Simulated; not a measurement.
# LuVO3: the cost of one run

Program: an electronic-structure code. Level of theory: DFT r²SCAN, scalar-relativistic, plane waves, PAW. These are calculated values, not measurements.

### Step 1. Starting point

Symmetry: Pnma, No. 62, orthorhombic system. Conventional cell: a = 5.624 Å, b = 7.471 Å, c = 5.181 Å, α = 90.00°, β = 90.00°, γ = 90.00°. Lu (site symmetry m) has 6 O at 2.17 to 2.45 Å as nearest neighbours. V (site symmetry -1) has 6 O at 1.97 to 2.07 Å as nearest neighbours. O (site symmetry m) is surrounded by 2 V at 2.00 Å and 2 Lu at 2.17 to 2.25 Å. O (site symmetry 1) is surrounded by 2 V at 1.97 to 2.07 Å and 2 Lu at 2.22 to 2.45 Å.

As a file:

```cif
data_structure
_symmetry_space_group_name_H-M 'P 1'
_symmetry_Int_Tables_number 1
_cell_length_a 5.6243
_cell_length_b 7.4710
_cell_length_c 5.1805
_cell_angle_alpha 90.000
_cell_angle_beta 90.000
_cell_angle_gamma 90.000
_cell_volume 217.68
loop_
_atom_site_label
_atom_site_type_symbol
_atom_site_fract_x
_atom_site_fract_y
_atom_site_fract_z
_atom_site_occupancy
Lu1 Lu 0.92595 0.75000 0.02175 1
Lu2 Lu 0.42595 0.75000 0.47825 1
Lu3 Lu 0.57405 0.25000 0.52175 1
Lu4 Lu 0.07405 0.25000 0.97825 1
V1 V 0.50000 0.50000 0.00000 1
V2 V 0.50000 0.00000 0.00000 1
V3 V 0.00000 0.50000 0.50000 1
V4 V 0.00000 0.00000 0.50000 1
O1 O 0.44986 0.25000 0.12450 1
O2 O 0.18737 0.93893 0.19067 1
O3 O 0.18737 0.56107 0.19067 1
O4 O 0.68737 0.93893 0.30933 1
O5 O 0.68737 0.56107 0.30933 1
O6 O 0.94986 0.25000 0.37550 1
O7 O 0.05014 0.75000 0.62450 1
O8 O 0.31263 0.43893 0.69067 1
O9 O 0.31263 0.06107 0.69067 1
O10 O 0.81263 0.43893 0.80933 1
O11 O 0.81263 0.06107 0.80933 1
O12 O 0.55014 0.75000 0.87550 1
```

This cell comes from an earlier session at r²SCAN: 10.884 Å³/atom at -0.02 GPa, on a 6×4×6 mesh.

### Step 2. Antiferromagnetic, in the cell as typed

Contents of input.yaml:

```yaml
crystal:
  lattice:
    - [5.6242955258, 0.0, 0.0]
    - [0.0, 7.4710364937, 0.0]
    - [0.0, 0.0, 5.1805063248]
  atoms:
    - { symbol: Lu, position: [0.9259501039, 0.75, 0.0217523998] }
    - { symbol: Lu, position: [0.4259501039, 0.75, 0.4782476002] }
    - { symbol: Lu, position: [0.5740498961, 0.25, 0.5217523998] }
    - { symbol: Lu, position: [0.0740498961, 0.25, 0.9782476002] }
    - { symbol: V, position: [0.5, 0.5, 0.0], spin: 2.0 }
    - { symbol: V, position: [0.5, 0.0, 0.0], spin: -2.0 }
    - { symbol: V, position: [0.0, 0.5, 0.5], spin: -2.0 }
    - { symbol: V, position: [0.0, 0.0, 0.5], spin: 2.0 }
    - { symbol: O, position: [0.4498591377, 0.25, 0.1245012753] }
    - { symbol: O, position: [0.1873718528, 0.9389331911, 0.1906718316] }
    - { symbol: O, position: [0.1873718528, 0.5610668089, 0.1906718316] }
    - { symbol: O, position: [0.6873718528, 0.9389331911, 0.3093281684] }
    - { symbol: O, position: [0.6873718528, 0.5610668089, 0.3093281684] }
    - { symbol: O, position: [0.9498591377, 0.25, 0.3754987247] }
    - { symbol: O, position: [0.0501408623, 0.75, 0.6245012753] }
    - { symbol: O, position: [0.3126281472, 0.4389331911, 0.6906718316] }
    - { symbol: O, position: [0.3126281472, 0.0610668089, 0.6906718316] }
    - { symbol: O, position: [0.8126281472, 0.4389331911, 0.8093281684] }
    - { symbol: O, position: [0.8126281472, 0.0610668089, 0.8093281684] }
    - { symbol: O, position: [0.5501408623, 0.75, 0.8754987247] }
basis:
  ecutwfc: 500
  ecutrho_ratio: 4
kpoints:
  mp_grid: { grid: [6, 4, 6] }
hamiltonian:
  xc: r2scan
scf:
  occupations: { method: gaussian, width: 0.05 }
  lower_state_search: "off"
output:
  forces: true
  stress: true
  eigenvalues: true
  populations: true
magnetization:
  spin_polarized: true
```

Started as:

```bash
$ dft run input.yaml --threads 8 --pin off --max-ram 22528MiB --backend cpu --events-out ev --progress --plain --runs-dir out
```

Q: Estimate wall time and peak memory on 8 threads of Intel Xeon at 2.50GHz (Skylake/Cascade Lake), shared host.

About 5.6 min, with a peak of 4.3 GiB.
